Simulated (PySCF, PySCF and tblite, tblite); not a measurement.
# C₃H₈F₂SSi₂: a path driven as a shift of bonds, and NMR exchange

How fast is a shift of bonds in C₃H₈F₂SSi₂ (`C=CC[Si@@H](F)S[SiH2]F`), and when do the exchanging lines merge?

Computed with tblite 0.8.0 (tight binding) and PySCF 2.14.0 (DFT, with response routines of our own); each step states its level. Atoms count from 0 throughout.

## 1. The molecule as given

16 atoms, charge 0, multiplicity 1; geometry from: force field or distance geometry start.

Bonds of the start (Å): C0–C1 1.35, C0–H8 1.08, C0–H9 1.08, C1–C2 1.49, C1–H10 1.10, C2–H11 1.10, C2–H12 1.10, C2–Si3 1.88, S5–Si6 2.12, Si3–F4 1.62, Si3–H13 1.48, Si3–S5 2.13, Si6–F7 1.59, Si6–H14 1.48, Si6–H15 1.48.

## 2. GFN2-xTB relaxation, start minimum

What the job is given:

```
{"job": {"xc": "GFN2-xTB", "basis": "xTB", "kind": "relax"}, "charge": 0, "multiplicity": 1}
C      3.333100    -0.589200    -0.300700
C      2.312100    -0.374300     0.548400
C      1.240500     0.643900     0.357300
Si    -0.516900    -0.025800     0.249300
F     -0.829600    -0.802200     1.639200
S     -1.890900     1.591400     0.068700
Si    -3.571800     0.300100    -0.022400
F     -3.457500    -0.598900    -1.334500
H      3.425700    -0.024800    -1.221100
H      4.082500    -1.332800    -0.086200
H      2.280000    -0.966800     1.475200
H      1.422400     1.223100    -0.555400
H      1.277300     1.358800     1.198300
H     -0.649600    -0.969400    -0.887600
H     -3.665800    -0.554900     1.186400
H     -4.799100     1.130600    -0.099800
```

Launch:

```
$ OMP_NUM_THREADS=1 python ens_run.py task.json out
```

One launch serves the whole session.

Output:

```text
step      E/eV     max force
  0    -729.60945    1.635
  1    -729.68023    1.108
  2    -729.71350    0.497
  3    -729.72675    0.342
  4    -729.74623    0.306
  5    -729.75758    0.277
  6    -729.77230    0.295
  7    -729.78021    0.302
  8    -729.78575    0.195
  9    -729.78875    0.108
 10    -729.79134    0.122
 11    -729.79395    0.186
 12    -729.79652    0.203
 13    -729.79868    0.168
 14    -729.80054    0.125
 15    -729.80252    0.147
 16    -729.80474    0.156
 17    -729.80687    0.126
 18    -729.80867    0.129
 19    -729.81008    0.106
 20    -729.81130    0.121
 21    -729.81254    0.112
 22    -729.81370    0.085
 23    -729.81453    0.062
 24    -729.81500    0.053
 25    -729.81527    0.039
 26    -729.81552    0.040
 27    -729.81582    0.043
 28    -729.81610    0.043
 29    -729.81634    0.053
 30    -729.81658    0.050
 31    -729.81686    0.042
 32    -729.81719    0.061
 33    -729.81750    0.052
 34    -729.81775    0.036
 35    -729.81802    0.038
 36    -729.81840    0.056
 37    -729.81887    0.072
 38    -729.81929    0.055
 39    -729.81958    0.056
 40    -729.81980    0.046
 41    -729.82004    0.049
 42    -729.82029    0.055
 43    -729.82048    0.037
 44    -729.82063    0.035
 45    -729.82083    0.057
 46    -729.82113    0.081
 47    -729.82150    0.075
 48    -729.82183    0.040
 49    -729.82208    0.033
 50    -729.82228    0.032
 51    -729.82246    0.039
 52    -729.82260    0.030
 53    -729.82271    0.029
 54    -729.82281    0.030
 55    -729.82294    0.039
 56    -729.82307    0.034
 57    -729.82318    0.027
 58    -729.82327    0.028
 59    -729.82337    0.026
 60    -729.82347    0.032
 61    -729.82357    0.028
 62    -729.82364    0.020
 63    -729.82371    0.022
 64    -729.82376    0.025
 65    -729.82381    0.016
 66    -729.82384    0.015
 67    -729.82388    0.015
 68    -729.82392    0.026
 69    -729.82397    0.026
 70    -729.82400    0.015
 71    -729.82402    0.012
 72    -729.82404    0.013
 73    -729.82409    0.021
 74    -729.82413    0.019
 75    -729.82417    0.016
 76    -729.82420    0.017
 77    -729.82424    0.021
 78    -729.82431    0.034
 79    -729.82442    0.038
 80    -729.82455    0.026
 81    -729.82465    0.023
 82    -729.82474    0.024
 83    -729.82482    0.035
 84    -729.82490    0.032
 85    -729.82496    0.019
 86    -729.82501    0.019
 87    -729.82507    0.021
 88    -729.82514    0.031
 89    -729.82519    0.026
 90    -729.82522    0.013
 91    -729.82524    0.012
 92    -729.82526    0.017
 93    -729.82530    0.024
 94    -729.82534    0.025
 95    -729.82537    0.015
 96    -729.82538    0.005
 97    -729.82538    0.006
 98    -729.82538    0.007
 99    -729.82539    0.008
100    -729.82540    0.006
101    -729.82540    0.003
```

Gain 0.216 eV; displacement 0.20 Å root mean square.

## 3. Relaxed scan, to the middle

What the job is given:

```
{"job": {"xc": "GFN2-xTB", "basis": "xTB", "coordinate": [["d", [3, 2], 1], ["d", [3, 0], -1]], "kind": "drive"}, "charge": 0, "multiplicity": 1}
C      3.258888    -0.610466    -0.300098
C      2.339354    -0.307798     0.597243
C      1.291924     0.736073     0.411613
Si    -0.389456    -0.075451     0.102725
F     -0.747890    -1.012317     1.370687
S     -1.874513     1.473989     0.027419
Si    -3.677209     0.326412     0.075365
F     -3.582189    -0.786039    -1.081671
H      3.322710    -0.088718    -1.241110
H      3.989467    -1.382439    -0.131687
H      2.290956    -0.848611     1.532550
H      1.551599     1.384963    -0.424002
H      1.228837     1.360202     1.305545
H     -0.474574    -0.976699    -1.027456
H     -3.810275    -0.427682     1.301684
H     -4.725226     1.243525    -0.303588
```

Output:

```text
point  coordinate     E/eV
  0     -1.671     -729.81764
  1     -1.522     -729.80009
  2     -1.375     -729.77240
  3     -1.232     -729.72847
  4     -1.086     -729.67555
  5     -0.954     -729.60710
  6     -0.825     -729.46182
  7     -0.695     -729.25993
  8     -0.554     -729.00490
  9     -0.399     -728.71077
 10     -0.243     -728.40944
 11     -0.013     -728.20311
```

The highest point is number 11, 37.2 kcal/mol above the first.

## 4. Relaxed scan, from the middle, back

What the job is given:

```
{"job": {"xc": "GFN2-xTB", "basis": "xTB", "coordinate": [["d", [3, 2], 1], ["d", [3, 0], -1]], "kind": "drive"}, "charge": 0, "multiplicity": 1}
C      2.084401    -0.968553    -0.034343
C      1.892959     0.126358     0.799643
C      1.559364     1.390965     0.252610
Si     0.097549    -0.130263    -0.142887
F     -0.497101    -1.665839     0.025233
S     -1.396766     0.845644     1.091000
Si    -3.179064    -0.028756     0.305946
F     -2.937531    -0.373175    -1.244639
H      2.518021    -0.808169    -1.005878
H      2.250544    -1.947262     0.381477
H      1.754518    -0.039952     1.858073
H      2.048993     1.672479    -0.665360
H      1.376722     2.203408     0.934449
H      0.047481     0.050752    -1.568995
H     -3.478486    -1.298382     0.928984
H     -4.173451     1.019710     0.312462
```

Output:

```text
point  coordinate     E/eV
  0     -0.229     -728.37547
  1     -0.423     -728.75044
  2     -0.566     -729.02546
  3     -0.713     -729.29393
  4     -0.847     -729.48372
  5     -0.980     -729.61667
  6     -1.119     -729.71255
  7     -1.255     -729.74999
```

## 5. Relaxed scan, from the middle, on

job is that of step 4.

Output:

```text
point  coordinate     E/eV
  0      0.220     -728.38805
  1      0.395     -728.68968
  2      0.549     -728.97035
  3      0.702     -729.26383
  4      0.838     -729.46204
  5      0.977     -729.62778
  6      1.114     -729.71679
  7      1.256     -729.75747
```

Hardware: 1 thread of Arm Neoverse V2, shared host.

## 6. Nudged elastic band, leg 1

What the job is given:

```
{"job": {"xc": "GFN2-xTB", "basis": "xTB", "kind": "neb"}, "charge": 0, "multiplicity": 1}
C      2.706205    -1.143396    -0.011145
C      2.592220     0.092522     0.433594
C      1.316329     0.835637     0.668067
Si    -0.256872     0.053237    -0.024600
F     -0.608435    -1.314050     0.763545
S     -1.842184     1.438989     0.420231
Si    -3.570885     0.280107    -0.053846
F     -3.381378    -0.306097    -1.539606
H      1.850046    -1.745638    -0.261412
H      3.668094    -1.610895    -0.135350
H      3.486420     0.652044     0.682319
H      1.421514     1.844939     0.262919
H      1.196451     0.971784     1.748660
H     -0.275424    -0.328140    -1.422331
H     -3.692951    -0.888549     0.788526
H     -4.662972     1.222174    -0.107060
```

Output:

```text
image   E - E0 / eV
  0       0.0000
  1       0.0506
  2       0.1594
  3       1.1332
  4       0.0247
  5       0.0254
  6       0.0073
```

Hardware: 1 thread of Arm Neoverse V2, shared host.

The run did not converge, so its numbers are no properties of the molecule.

## 7. Saddle search, leg 1

What the job is given:

```
{"job": {"xc": "GFN2-xTB", "basis": "xTB", "kind": "saddle"}, "charge": 0, "multiplicity": 1}
C      2.086392    -0.971614    -0.173578
C      1.894949     0.123298     0.660407
C      1.561355     1.387905     0.113374
Si     0.099540    -0.133323    -0.282123
F     -0.495111    -1.668900    -0.114003
S     -1.394776     0.842584     0.951764
Si    -3.177073    -0.031817     0.166710
F     -2.935541    -0.376235    -1.383875
H      2.520011    -0.811229    -1.145114
H      2.252535    -1.950322     0.242241
H      1.756509    -0.043012     1.718837
H      2.050983     1.669419    -0.804596
H      1.378712     2.200348     0.795214
H      0.049471     0.047692    -1.708231
H     -3.476496    -1.301443     0.789748
H     -4.171460     1.016650     0.173226
```

Output:

```text
step      E/eV     max force
  0    -728.20311   0.2822
  1    -728.20649   0.1069
  2    -728.21196   0.2245
  3    -728.20904   0.0509
  4    -728.21226   0.0684
  5    -728.21611   0.0623
  6    -728.22045   0.0497
  7    -728.22362   0.1274
  8    -728.22221   0.0266
  9    -728.22400   0.0401
 10    -728.22521   0.0757
 11    -728.22466   0.0194
 12    -728.22538   0.0216
 13    -728.22585   0.0223
 14    -728.22616   0.0251
 15    -728.22632   0.0221
 16    -728.22637   0.0020
lowest wavenumbers (cm-1): -360.4 35.2 54.6 73.1 105.3 168.5
```

Point group C1; 1 imaginary mode, 360i cm⁻¹, carried by C2, C0, Si3, C1. It was not shown to link both ends.

## 8. Saddle search, leg 1

What the job is given:

```
{"job": {"xc": "GFN2-xTB", "basis": "xTB", "kind": "saddle"}, "charge": 0, "multiplicity": 1}
C      2.399029    -1.114782     0.550595
C      1.951403     0.124480     0.739883
C      1.516542     0.957981    -0.414200
Si    -0.127378     0.023244    -0.560985
F      0.190992    -1.233650    -1.496415
S     -1.268594     0.166724     1.192128
Si    -3.221866    -0.018444     0.313491
F     -3.366784     0.641329    -1.142476
H      2.589378    -1.438250    -0.466174
H      2.519736    -1.813698     1.363798
H      1.785193     0.539630     1.713775
H      2.115614     0.877744    -1.315064
H      1.166955     1.989761    -0.292369
H     -0.596807     0.971950    -1.468444
H     -3.538775    -1.416122     0.134749
H     -4.114636     0.742102     1.147708
```

Output:

```text
step      E/eV     max force
  0    -728.63614   2.1212
  1    -728.97448   1.6582
  2    -729.24596   1.1876
  3    -729.46670   0.7644
  4    -729.61542   0.3953
  5    -729.68841   0.3869
  6    -729.73153   0.1774
  7    -729.74491   0.1564
  8    -729.75023   0.1479
  9    -729.75334   0.1695
 10    -729.75908   0.1983
 11    -729.76946   0.0694
 12    -729.77560   0.1858
 13    -729.77288   0.0441
 14    -729.77637   0.0574
 15    -729.77888   0.0445
 16    -729.78138   0.0594
 17    -729.78304   0.0825
 18    -729.78168   0.0953
 19    -729.78142   0.1083
 20    -729.78471   0.0877
 21    -729.79076   0.0893
 22    -729.79361   0.1513
 23    -729.79357   0.0994
 24    -729.79107   0.1287
 25    -729.78925   0.1593
 26    -729.78994   0.0663
 27    -729.78930   0.0357
 28    -729.78799   0.0772
 29    -729.78929   0.0110
 30    -729.78923   0.0819
 31    -729.78965   0.0070
 32    -729.79035   0.0088
 33    -729.79126   0.0065
 34    -729.79234   0.0296
 35    -729.79158   0.0091
 36    -729.79195   0.0062
 37    -729.79249   0.0067
 38    -729.79296   0.0076
 39    -729.79343   0.0076
 40    -729.79380   0.0076
 41    -729.79449   0.0090
 42    -729.79510   0.0162
 43    -729.79569   0.0149
 44    -729.79639   0.0224
 45    -729.79679   0.0324
 46    -729.79665   0.0137
 47    -729.79682   0.0533
 48    -729.79682   0.0067
 49    -729.79692   0.0161
 50    -729.79689   0.0151
 51    -729.79695   0.0189
 52    -729.79679   0.0293
 53    -729.79650   0.0163
 54    -729.79583   0.0581
 55    -729.79657   0.0301
 56    -729.79690   0.0041
 57    -729.79720   0.0185
 58    -729.79710   0.0042
lowest wavenumbers (cm-1): 23.4 29.8 47.8 64.5 86.4 117.9
```

The run did not converge, so its numbers are no properties of the molecule.

Point group C1; 0 imaginary modes.

## 9. DFT refinement, start: PBE0-D3(BJ)/def2-SVP

What the job is given:

```
{"job": {"xc": "PBE0", "basis": "def2-SVP", "kind": "refine"}, "charge": 0, "multiplicity": 1}
C      2.706205    -1.143396    -0.011145
C      2.592220     0.092522     0.433594
C      1.316329     0.835637     0.668067
Si    -0.256872     0.053237    -0.024600
F     -0.608435    -1.314050     0.763545
S     -1.842184     1.438989     0.420231
Si    -3.570885     0.280107    -0.053846
F     -3.381378    -0.306097    -1.539606
H      1.850046    -1.745638    -0.261412
H      3.668094    -1.610895    -0.135350
H      3.486420     0.652044     0.682319
H      1.421514     1.844939     0.262919
H      1.196451     0.971784     1.748660
H     -0.275424    -0.328140    -1.422331
H     -3.692951    -0.888549     0.788526
H     -4.662972     1.222174    -0.107060
```

Output:

```text
step      E/eV     max force
  0    -35235.82268   1.0533
  1    -35235.93523   0.4976
  2    -35235.96796   0.2292
  3    -35235.97256   0.2740
  4    -35235.97113   0.2292
  5    -35235.97712   0.1254
  6    -35235.97951   0.0990
  7    -35235.97965   0.2177
  8    -35235.98397   0.0981
  9    -35235.98616   0.1159
 10    -35235.98791   0.0932
 11    -35235.98968   0.0930
 12    -35235.98929   0.2036
 13    -35235.99001   0.1077
 14    -35235.99137   0.1247
 15    -35235.99105   0.1985
 16    -35235.99287   0.1184
 17    -35235.99215   0.0912
 18    -35235.99369   0.0831
 19    -35235.99318   0.3326
 20    -35235.99444   0.1795
 21    -35235.99334   0.4181
 22    -35235.99669   0.1702
 23    -35235.99799   0.1111
 24    -35235.99859   0.2753
```

Run time: 6.9 min. Hardware: 1 thread of Arm Neoverse V2, shared host; peak memory 0.7 GiB.

Diagnosis: The run ended before it met its thresholds. Numbers from the part that failed are no properties of the molecule.

## 10. Shieldings, start: B3LYP/pcSseg-1

Changed since step 9:

```diff
@@ -1,2 +1,2 @@
-{"job": {"xc": "PBE0", "basis": "def2-SVP", "kind": "refine"}, "charge": 0, "multiplicity": 1}
+{"job": {"kind": "nmr", "xc": "B3LYP", "basis": "pcSseg-1", "pop": false}, "charge": 0, "multiplicity": 1}
 C      2.706205    -1.143396    -0.011145
```

Output:

```text
coarse grid: 15264 points
cycle   1  E = -1295.9537731208  dE =  7.053e-01  |g| = 8.797e-01  |ddm| = 3.709e+00
cycle   2  E = -1295.7845524963  dE =  1.692e-01  |g| = 1.394e+00  |ddm| = 1.777e+00
cycle   3  E = -1296.0916870113  dE = -3.071e-01  |g| = 1.274e-01  |ddm| = 1.112e+00
cycle   4  E = -1296.0950403627  dE = -3.353e-03  |g| = 3.624e-02  |ddm| = 1.540e-01
cycle   5  E = -1296.0953320755  dE = -2.917e-04  |g| = 6.217e-03  |ddm| = 4.226e-02
cycle   6  E = -1296.0953383673  dE = -6.292e-06  |g| = 3.634e-03  |ddm| = 9.633e-03
cycle   7  E = -1296.0953414150  dE = -3.048e-06  |g| = 8.458e-04  |ddm| = 3.270e-03
final grid: 135408 points
cycle   8  E = -1296.1527855425  dE = -2.322e-05  |g| = 5.353e-03  |ddm| = 1.767e-02
cycle   9  E = -1296.1527817114  dE =  3.831e-06  |g| = 6.917e-03  |ddm| = 9.568e-03
cycle  10  E = -1296.1527922523  dE = -1.054e-05  |g| = 8.212e-04  |ddm| = 5.397e-03
cycle  11  E = -1296.1527923587  dE = -1.064e-07  |g| = 2.036e-04  |ddm| = 7.086e-04
cycle  12  E = -1296.1527923667  dE = -8.050e-09  |g| = 5.880e-05  |ddm| = 2.080e-04
cycle  13  E = -1296.1527923673  dE = -6.144e-10  |g| = 3.030e-05  |ddm| = 6.767e-05
converged SCF energy = -1296.1527923673

GIAO shielding tensors (ppm)
atom      isotropic    diamagn.    paramagn.     s11        s22        s33       span
  0 C       58.693     256.462    -197.770    -53.693     76.569    153.202    206.894
  1 C       40.105     252.761    -212.656    -79.288     45.829    153.774    233.061
  2 C      153.513     257.271    -103.759    137.423    144.481    178.634     41.211
  3 Si     313.969     881.586    -567.617    272.017    318.261    351.629     79.613
  4 F      344.308     474.049    -129.742    317.384    348.804    366.735     49.352
  5 S      655.547    1062.791    -407.244    569.789    601.371    795.482    225.692
  6 Si     333.142     877.906    -544.764    284.630    327.818    386.979    102.350
  7 F      362.879     471.802    -108.923    315.885    362.685    410.066     94.181
  8 H       26.359      34.249      -7.890     23.916     24.766     30.395      6.479
  9 H       26.479      27.519      -1.040     24.257     25.330     29.851      5.595
 10 H       25.673      28.228      -2.555     23.061     25.690     28.269      5.207
 11 H       30.114      32.738      -2.624     25.126     30.889     34.326      9.201
 12 H       29.452      32.194      -2.742     25.265     29.781     33.309      8.045
 13 H       25.929      32.641      -6.712     22.288     25.321     30.176      7.888
 14 H       26.082      28.981      -2.899     22.425     24.494     31.325      8.900
 15 H       26.357      27.102      -0.746     22.165     24.201     32.705     10.539
```

Wall time 25 s (1 thread of Arm Neoverse V2, shared host); peak memory 0.84 GiB.

Key values: HOMO -7.55 eV, LUMO -0.59 eV; dipole 1.31 D.

## 11. Shieldings, saddle of leg 1: B3LYP/pcSseg-1

What the job is given:

```
{"job": {"kind": "nmr", "xc": "B3LYP", "basis": "pcSseg-1", "pop": false}, "charge": 0, "multiplicity": 1}
C      2.042237    -1.007126    -0.027558
C      1.873895     0.186980     0.672980
C      1.560630     1.387470    -0.001249
Si     0.100567    -0.150089    -0.318825
F     -0.559255    -1.680240    -0.275850
S     -1.345574     0.749769     1.012274
Si    -3.133488    -0.059727     0.172940
F     -3.032608     0.130510    -1.419668
H      2.504624    -0.988532    -0.998732
H      2.170855    -1.924873     0.518556
H      1.718597     0.141164     1.742042
H      2.054900     1.577506    -0.940994
H      1.405351     2.267475     0.600836
H      0.094275     0.043329    -1.745759
H     -3.259294    -1.482143     0.383364
H     -4.195712     0.808525     0.625641
```

Output:

```text
coarse grid: 15264 points
cycle   1  E = -1295.8835126287  dE =  9.220e-01  |g| = 8.974e-01  |ddm| = 3.713e+00
cycle   2  E = -1295.6855485654  dE =  1.980e-01  |g| = 1.474e+00  |ddm| = 2.000e+00
cycle   3  E = -1296.0235650588  dE = -3.380e-01  |g| = 1.425e-01  |ddm| = 1.303e+00
cycle   4  E = -1296.0277651230  dE = -4.200e-03  |g| = 4.377e-02  |ddm| = 1.873e-01
cycle   5  E = -1296.0281541038  dE = -3.890e-04  |g| = 1.485e-02  |ddm| = 5.738e-02
cycle   6  E = -1296.0281949701  dE = -4.087e-05  |g| = 5.504e-03  |ddm| = 1.814e-02
cycle   7  E = -1296.0282020890  dE = -7.119e-06  |g| = 1.526e-03  |ddm| = 7.089e-03
final grid: 135408 points
cycle   8  E = -1296.0839558601  dE = -2.432e-05  |g| = 6.154e-03  |ddm| = 1.885e-02
cycle   9  E = -1296.0839444895  dE =  1.137e-05  |g| = 9.120e-03  |ddm| = 1.323e-02
cycle  10  E = -1296.0839648310  dE = -2.034e-05  |g| = 1.302e-03  |ddm| = 9.010e-03
cycle  11  E = -1296.0839652374  dE = -4.064e-07  |g| = 2.809e-04  |ddm| = 1.503e-03
cycle  12  E = -1296.0839652559  dE = -1.847e-08  |g| = 1.176e-04  |ddm| = 4.120e-04
cycle  13  E = -1296.0839652585  dE = -2.662e-09  |g| = 3.136e-05  |ddm| = 1.252e-04
cycle  14  E = -1296.0839652587  dE = -1.787e-10  |g| = 7.569e-06  |ddm| = 3.745e-05
converged SCF energy = -1296.0839652587

GIAO shielding tensors (ppm)
atom      isotropic    diamagn.    paramagn.     s11        s22        s33       span
  0 C      105.628     259.320    -153.691     49.687    105.604    161.595    111.908
  1 C       25.915     260.611    -234.696    -82.751     -3.371    163.866    246.617
  2 C      110.356     259.319    -148.963     63.285    105.689    162.095     98.809
  3 Si     500.460     877.073    -376.613    336.048    458.822    706.512    370.464
  4 F      173.406     477.922    -304.516     19.694    189.575    310.948    291.254
  5 S      602.493    1062.902    -460.409    501.897    541.040    764.542    262.645
  6 Si     332.964     878.059    -545.095    290.886    331.784    376.221     85.335
  7 F      364.708     471.584    -106.876    316.632    358.987    418.504    101.872
  8 H       27.819      31.976      -4.158     24.580     25.063     33.814      9.233
  9 H       27.945      32.033      -4.088     25.293     26.447     32.096      6.803
 10 H       24.170      33.018      -8.848     20.222     24.879     27.408      7.186
 11 H       28.598      32.710      -4.112     24.902     26.457     34.435      9.533
 12 H       28.693      33.195      -4.502     25.975     27.745     32.357      6.382
 13 H       27.267      31.014      -3.747     22.344     24.872     34.584     12.240
 14 H       26.457      29.229      -2.772     22.857     24.610     31.903      9.047
 15 H       26.517      27.771      -1.254     22.467     24.121     32.964     10.496
```

Wall time 26 s (1 thread of Arm Neoverse V2, shared host); peak memory 0.95 GiB.

Key values: HOMO -6.71 eV, LUMO -1.65 eV; dipole 2.72 D.

(Continued in part 2 of 2.)
